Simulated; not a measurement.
# C3H11NSi2: molecular dynamics

The plan is to follow the molecule's vibrations and see whether its bonds hold. The start is relaxed first. Runs: 176 steps of 1 fs at constant energy, with velocities drawn for 200 K; 40 steps of 2 fs at constant energy, with velocities drawn for 1500 K. SMILES of the start: [SiH3]N1CCC[SiH2]1.

Program: an electronic-structure code. Level of theory: UKS LDA/STO-3G. These are calculated values, not measurements.

## Step 1: Starting point

Bond lengths (14 of 17 bonds, heavy atoms first): Si1–N2 1.703 Å, N2–C3 1.463 Å, C3–C4 1.578 Å, C4–C5 1.592 Å, N2–Si6 1.735 Å, C5–Si6 1.906 Å, Si1–H7 1.491 Å, Si1–H8 1.426 Å, Si1–H9 1.542 Å, C3–H10 1.134 Å, C3–H11 1.062 Å, C4–H12 1.055 Å, C4–H13 1.016 Å, C5–H14 1.113 Å. Angles (14 of 33 angles, heavy atoms first): Si1–N2–C3 125.0°, Si1–N2–Si6 113.1°, C3–N2–Si6 113.0°, N2–C3–C4 108.3°, C3–C4–C5 102.7°, C4–C5–Si6 105.2°, N2–Si6–C5 92.8°, N2–Si1–H7 106.4°, N2–Si1–H8 108.3°, N2–Si1–H9 108.7°, N2–C3–H10 109.5°, N2–C3–H11 112.1°, C4–C3–H10 105.9°, C4–C3–H11 111.8°.

Coordinates:

```xyz
17

Si   -0.7766   -1.9080    1.2486
N     0.0033   -0.5664    0.5463
C     0.8916   -0.6258   -0.6152
C     1.3598    0.8420   -0.9556
C     0.0074    1.6750   -0.8472
Si   -0.9547    0.8799    0.5930
H    -1.8965   -2.2704    0.3338
H     0.1687   -2.9705    1.3561
H    -1.3370   -1.4912    2.6232
H     1.8331   -1.1959   -0.3426
H     0.4295   -1.0960   -1.4477
H     1.7356    0.9167   -1.9389
H     1.9905    1.2263   -0.2584
H     0.2088    2.7448   -0.6160
H    -0.5855    1.5951   -1.7455
H    -2.3573    0.6538    0.2227
H    -0.7397    1.5901    1.8836
```

## Step 2: Preparing the start

input.yaml reads:

```yaml
crystal:
  periodic: [false, false, false]
  atoms:
    - { symbol: Si, position_ang: [-0.7766, -1.908, 1.2486] }
    - { symbol: "N", position_ang: [0.0033, -0.5664, 0.5463] }
    - { symbol: C, position_ang: [0.8916, -0.6258, -0.6152] }
    - { symbol: C, position_ang: [1.3598, 0.842, -0.9556] }
    - { symbol: C, position_ang: [0.0074, 1.675, -0.8472] }
    - { symbol: Si, position_ang: [-0.9547, 0.8799, 0.593] }
    - { symbol: H, position_ang: [-1.8965, -2.2704, 0.3338] }
    - { symbol: H, position_ang: [0.1687, -2.9705, 1.3561] }
    - { symbol: H, position_ang: [-1.337, -1.4912, 2.6232] }
    - { symbol: H, position_ang: [1.8331, -1.1959, -0.3426] }
    - { symbol: H, position_ang: [0.4295, -1.096, -1.4477] }
    - { symbol: H, position_ang: [1.7356, 0.9167, -1.9389] }
    - { symbol: H, position_ang: [1.9905, 1.2263, -0.2584] }
    - { symbol: H, position_ang: [0.2088, 2.7448, -0.616] }
    - { symbol: H, position_ang: [-0.5855, 1.5951, -1.7455] }
    - { symbol: H, position_ang: [-2.3573, 0.6538, 0.2227] }
    - { symbol: H, position_ang: [-0.7397, 1.5901, 1.8836] }
magnetization:
  spin_polarized: true
basis:
  gaussian: { orbitals: STO-3G }
hamiltonian:
  xc: lda
relax:
  f_tol: 0.02
  max_steps: 40
output:
  orbitals: {}
```

Launch:

```bash
$ dft run input.yaml --threads 1 --pin off --max-ram 2048MiB --backend cpu --events-out ev --progress --plain --runs-dir out
```

The log of the run, cut to the lines that bear on the results:

```text
Warning: RAYON_NUM_THREADS=1 ignored (pool sized by the plan → 1); use --threads N
[...]
Functional definition: SPW92
[...]
708 factors; integrals over basis functions are off by at most 1.3e-5 eV
[...]
mean field -20186.83062317 eV, -741.8523422761 hartree, gradient 5.1e-5 eV, S^2 0.000000; 0 other end points of the search recorded, 0 dependent functions left out
[...]
reference -20186.83064972 eV, -741.8523432520 hartree; 32, 32 occupied and 17, 17 virtual orbitals, 708 factors
relax step   1: F+E_penalty+E_count = -20186.83062317 eV  Δ(F+E_penalty+E_count) = +0.000e0 eV  max|allowed force component| = 6.220e0 eV/Å  Δτ_max = 0.0000 Å  (24 SCF iters, accepted)
[...]
relax step   3: F+E_penalty+E_count = -20187.67027259 eV  Δ(F+E_penalty+E_count) = -8.695e-2 eV  max|allowed force component| = 3.275e-1 eV/Å  Δτ_max = 0.0544 Å  (26 SCF iters, accepted)
[...]
relax step   5: F+E_penalty+E_count = -20187.71468978 eV  Δ(F+E_penalty+E_count) = -1.318e-2 eV  max|allowed force component| = 3.139e-1 eV/Å  Δτ_max = 0.1496 Å  (23 SCF iters, accepted)
[...]
relax step   7: F+E_penalty+E_count = -20187.72388714 eV  Δ(F+E_penalty+E_count) = -4.379e-3 eV  max|allowed force component| = 1.451e-1 eV/Å  Δτ_max = 0.1009 Å  (24 SCF iters, accepted)
[...]
relax step   9: F+E_penalty+E_count = -20187.72610567 eV  Δ(F+E_penalty+E_count) = -2.219e-3 eV  max|allowed force component| = 3.848e-2 eV/Å  Δτ_max = 0.0261 Å  (21 SCF iters, accepted)
[...]
Atom 0 at    -0.687801    -2.004374     1.292876 Å, force    -0.003226    -0.000628    -0.004774 eV/Å
Atom 1 at    -0.229276    -0.548766     0.467861 Å, force     0.006698    -0.001144     0.001768 eV/Å
Atom 2 at     0.715944    -0.633661    -0.663957 Å, force     0.000201    -0.004171     0.009587 eV/Å
Atom 3 at     1.264838     0.798410    -0.928984 Å, force    -0.006633     0.002140    -0.007316 eV/Å
Atom 4 at     0.085534     1.797061    -0.811110 Å, force     0.001551    -0.004438    -0.000306 eV/Å
Atom 5 at    -0.985396     1.019836     0.513807 Å, force    -0.004240    -0.005912     0.007120 eV/Å
Atom 6 at    -1.566237    -2.865708     0.507226 Å, force     0.006096     0.004843     0.004696 eV/Å
Atom 7 at     0.502550    -2.778772     1.606715 Å, force    -0.004211     0.004757    -0.002225 eV/Å
Atom 8 at    -1.389324    -1.625683     2.505197 Å, force     0.000388    -0.000630    -0.000678 eV/Å
Atom 9 at     1.551654    -1.328190    -0.427347 Å, force    -0.004013     0.003224    -0.002409 eV/Å
Atom 10 at     0.240841    -1.014456    -1.602771 Å, force     0.004028     0.003824    -0.000749 eV/Å
Atom 11 at     1.755789     0.850971    -1.917068 Å, force     0.001543     0.000094     0.000259 eV/Å
Atom 12 at     2.022120     1.033315    -0.159875 Å, force    -0.003322    -0.002853    -0.002940 eV/Å
Atom 13 at     0.443873     2.808429    -0.570092 Å, force    -0.000348    -0.001604     0.001983 eV/Å
Atom 14 at    -0.461001     1.850919    -1.765361 Å, force     0.004259     0.001333     0.000385 eV/Å
Atom 15 at    -2.401336     1.008716     0.160185 Å, force     0.001350     0.001902    -0.002152 eV/Å
Atom 16 at    -0.881774     1.631453     1.832900 Å, force    -0.000123    -0.000737    -0.002249 eV/Å
Dipole moment:    -0.003251     0.057641    -0.059229 e Å
```

It took 43 s on 1 thread of Arm Neoverse V2, shared host; peak memory 0.15 GiB.

Relaxation path:

```tsv
step	energy from step 1 (eV)	largest force component (eV/Å)
1	0.0000	6.2197
2	-0.7527	0.8105
3	-0.8396	0.3275
4	-0.8709	0.2463
5	-0.8841	0.3139
6	-0.8889	0.1935
7	-0.8933	0.1451
8x	-0.8809	0.3862
9	-0.8955	0.0385
10	-0.8959	0.0245
11	-0.8961	0.0096
```

Step 1 is the start. 1 step was tried and not accepted (8; marked x where the table lists them).

After: Bond lengths (14 of 17 bonds, heavy atoms first): Si1–N2 1.735 Å, N2–C3 1.477 Å, C3–C4 1.556 Å, C4–C5 1.550 Å, N2–Si6 1.742 Å, C5–Si6 1.873 Å, Si1–H7 1.460 Å, Si1–H8 1.454 Å, Si1–H9 1.451 Å, C3–H10 1.112 Å, C3–H11 1.119 Å, C4–H12 1.105 Å, C4–H13 1.105 Å, C5–H14 1.100 Å. Angles (14 of 33 angles, heavy atoms first): Si1–N2–C3 119.0°, Si1–N2–Si6 128.9°, C3–N2–Si6 110.5°, N2–C3–C4 107.7°, C3–C4–C5 108.2°, C4–C5–Si6 102.8°, N2–Si6–C5 96.1°, N2–Si1–H7 113.5°, N2–Si1–H8 109.5°, N2–Si1–H9 107.8°, N2–C3–H10 110.7°, N2–C3–H11 113.0°, C4–C3–H10 110.2°, C4–C3–H11 108.7°.

## Step 3: Run 1

176 steps of 1 fs at constant energy, with velocities drawn for 200 K, from the relaxed start.

input.yaml reads:

```yaml
crystal:
  periodic: [false, false, false]
  atoms:
    - { symbol: Si, position_ang: [-0.687801, -2.004374, 1.292876] }
    - { symbol: "N", position_ang: [-0.229276, -0.548766, 0.467861] }
    - { symbol: C, position_ang: [0.715944, -0.633661, -0.663957] }
    - { symbol: C, position_ang: [1.264838, 0.79841, -0.928984] }
    - { symbol: C, position_ang: [0.085534, 1.797061, -0.81111] }
    - { symbol: Si, position_ang: [-0.985396, 1.019836, 0.513807] }
    - { symbol: H, position_ang: [-1.566237, -2.865708, 0.507226] }
    - { symbol: H, position_ang: [0.50255, -2.778772, 1.606715] }
    - { symbol: H, position_ang: [-1.389324, -1.625683, 2.505197] }
    - { symbol: H, position_ang: [1.551654, -1.32819, -0.427347] }
    - { symbol: H, position_ang: [0.240841, -1.014456, -1.602771] }
    - { symbol: H, position_ang: [1.755789, 0.850971, -1.917068] }
    - { symbol: H, position_ang: [2.02212, 1.033315, -0.159875] }
    - { symbol: H, position_ang: [0.443873, 2.808429, -0.570092] }
    - { symbol: H, position_ang: [-0.461001, 1.850919, -1.765361] }
    - { symbol: H, position_ang: [-2.401336, 1.008716, 0.160185] }
    - { symbol: H, position_ang: [-0.881774, 1.631453, 1.8329] }
magnetization:
  spin_polarized: true
basis:
  gaussian: { orbitals: STO-3G }
hamiltonian:
  xc: lda
md:
  timestep: 1.0
  n_steps: 176
  ensemble: nve
  temperature: 200.0
  initial_velocities: maxwell_boltzmann
  seed: 481008
```

Launch:

```bash
$ dft run input.yaml --threads 1 --pin off --max-ram 2048MiB --backend cpu --events-out ev --progress --plain --runs-dir out
```

The log of the run, cut to the lines that bear on the results:

```text
Warning: RAYON_NUM_THREADS=1 ignored (pool sized by the plan → 1); use --threads N
[...]
[... 1 set-up line as earlier in the session ...]
[...]
704 factors; integrals over basis functions are off by at most 1.1e-5 eV
[...]
mean field -20187.72672698 eV, -741.8852734839 hartree, gradient 2.1e-5 eV, S^2 0.000000; 0 other end points of the search recorded, 0 dependent functions left out
[...]
reference -20187.72675323 eV, -741.8852744484 hartree; 32, 32 occupied and 17, 17 virtual orbitals, 704 factors
md step     0: t =     0.00 fs  T =   200.0 K  F+E_penalty+E_count = -20187.72672698 eV  E_kin = 0.387780 eV  conserved = -20187.33894698 eV  (24 SCF iters)
[...]
md step    21: t =    21.00 fs  T =   104.2 K  F+E_penalty+E_count = -20187.53089449 eV  E_kin = 0.201971 eV  conserved = -20187.32892365 eV  (26 SCF iters)
[...]
md step    42: t =    42.00 fs  T =    80.3 K  F+E_penalty+E_count = -20187.48393359 eV  E_kin = 0.155762 eV  conserved = -20187.32817174 eV  (26 SCF iters)
[...]
md step    63: t =    63.00 fs  T =   115.2 K  F+E_penalty+E_count = -20187.55636281 eV  E_kin = 0.223275 eV  conserved = -20187.33308822 eV  (26 SCF iters)
[...]
md step    84: t =    84.00 fs  T =    95.4 K  F+E_penalty+E_count = -20187.51357021 eV  E_kin = 0.184990 eV  conserved = -20187.32858011 eV  (27 SCF iters)
md step    85: t =    85.00 fs  T =   105.3 K  F+E_penalty+E_count = -20187.53423986 eV  E_kin = 0.204219 eV  conserved = -20187.33002089 eV  (26 SCF iters)
md step    86: t =    86.00 fs  T =   117.2 K  F+E_penalty+E_count = -20187.56002019 eV  E_kin = 0.227235 eV  conserved = -20187.33278502 eV  (25 SCF iters)
```

## Step 4: The log goes on: dynamics from the start

The log, continued, cut to the lines that bear on the results:

```text
md step    87: t =    87.00 fs  T =   114.9 K  F+E_penalty+E_count = -20187.55448999 eV  E_kin = 0.222740 eV  conserved = -20187.33174951 eV  (26 SCF iters)
[...]
md step   109: t =   109.00 fs  T =   117.8 K  F+E_penalty+E_count = -20187.55987838 eV  E_kin = 0.228403 eV  conserved = -20187.33147544 eV  (26 SCF iters)
[...]
md step   131: t =   131.00 fs  T =   100.7 K  F+E_penalty+E_count = -20187.52413525 eV  E_kin = 0.195278 eV  conserved = -20187.32885677 eV  (25 SCF iters)
[...]
md step   153: t =   153.00 fs  T =   115.3 K  F+E_penalty+E_count = -20187.55552452 eV  E_kin = 0.223644 eV  conserved = -20187.33188044 eV  (25 SCF iters)
[...]
md step   175: t =   175.00 fs  T =   108.4 K  F+E_penalty+E_count = -20187.53893591 eV  E_kin = 0.210102 eV  conserved = -20187.32883424 eV  (26 SCF iters)
[...]
Atom 7 at     0.472669    -2.731730     1.645383 Å, force     0.192696    -0.345109     0.032676 eV/Å
Atom 8 at    -1.494195    -1.642357     2.474995 Å, force     0.429922    -0.124087    -0.648836 eV/Å
Atom 9 at     1.588696    -1.308407    -0.414470 Å, force     0.167674     0.260715     0.324987 eV/Å
Atom 10 at     0.298266    -1.084364    -1.562562 Å, force    -0.053110     0.476869     0.222410 eV/Å
Atom 11 at     1.773330     0.822404    -1.836026 Å, force     0.930968     0.243860    -1.868004 eV/Å
Atom 12 at     1.942052     1.073716    -0.096819 Å, force    -0.386334    -0.147431    -0.705788 eV/Å
Atom 13 at     0.386960     2.821846    -0.767473 Å, force    -0.139598    -0.203850     0.326582 eV/Å
Atom 14 at    -0.523274     1.713224    -1.817693 Å, force     0.177804     0.045100     0.625153 eV/Å
Atom 15 at    -2.343664     1.039287     0.283553 Å, force    -1.206365    -0.086087    -0.183301 eV/Å
Atom 16 at    -0.728713     1.660268     1.829377 Å, force    -0.109148    -0.048543    -0.071168 eV/Å
Dipole moment:    -0.024626     0.015029    -0.059695 e Å
```

It took 10 min on 1 thread of Arm Neoverse V2, shared host; peak memory 0.12 GiB.

## Step 5: Frames and traces

The trajectory, every 13 steps (energies from step 0):

```tsv
time (fs)	T (K)	potential energy change (meV/atom)	total energy change (meV/atom)
0.0	200	0.0	0.00
13.0	113	10.4	0.46
26.0	105	11.3	0.52
39.0	130	8.2	0.22
52.0	111	10.6	0.39
65.0	89	13.4	0.65
78.0	99	12.0	0.45
91.0	137	7.5	0.32
104.0	108	11.0	0.53
117.0	88	13.4	0.61
130.0	129	8.4	0.30
143.0	100	11.8	0.38
156.0	93	12.9	0.70
169.0	106	11.2	0.46
176.0	100	12.0	0.63
```

time (fs), T (K) and a bar:
```
      0.0        200 ##############################
      8.0         65 
     15.0        109 ##########
     23.0         88 #####
     31.0         91 ######
     38.0        125 #############
     46.0         94 ######
     54.0         74 ##
     61.0         95 #######
     69.0         97 #######
     77.0        110 ##########
     84.0         95 #######
     92.0        118 ############
     99.0         80 ###
    107.0         96 #######
    115.0         99 #######
    122.0         87 #####
    130.0        129 ##############
    138.0        101 ########
    145.0         66 
    153.0        115 ###########
    161.0        102 ########
    168.0        126 #############
    176.0        100 ########
```

Maxima of the velocity power spectrum (cm⁻¹, relative height; resolution about 380 cm⁻¹): 850 (78), 1610 (42), 2610 (97), 3460 (100).

(Continued in part 2 of 2.)
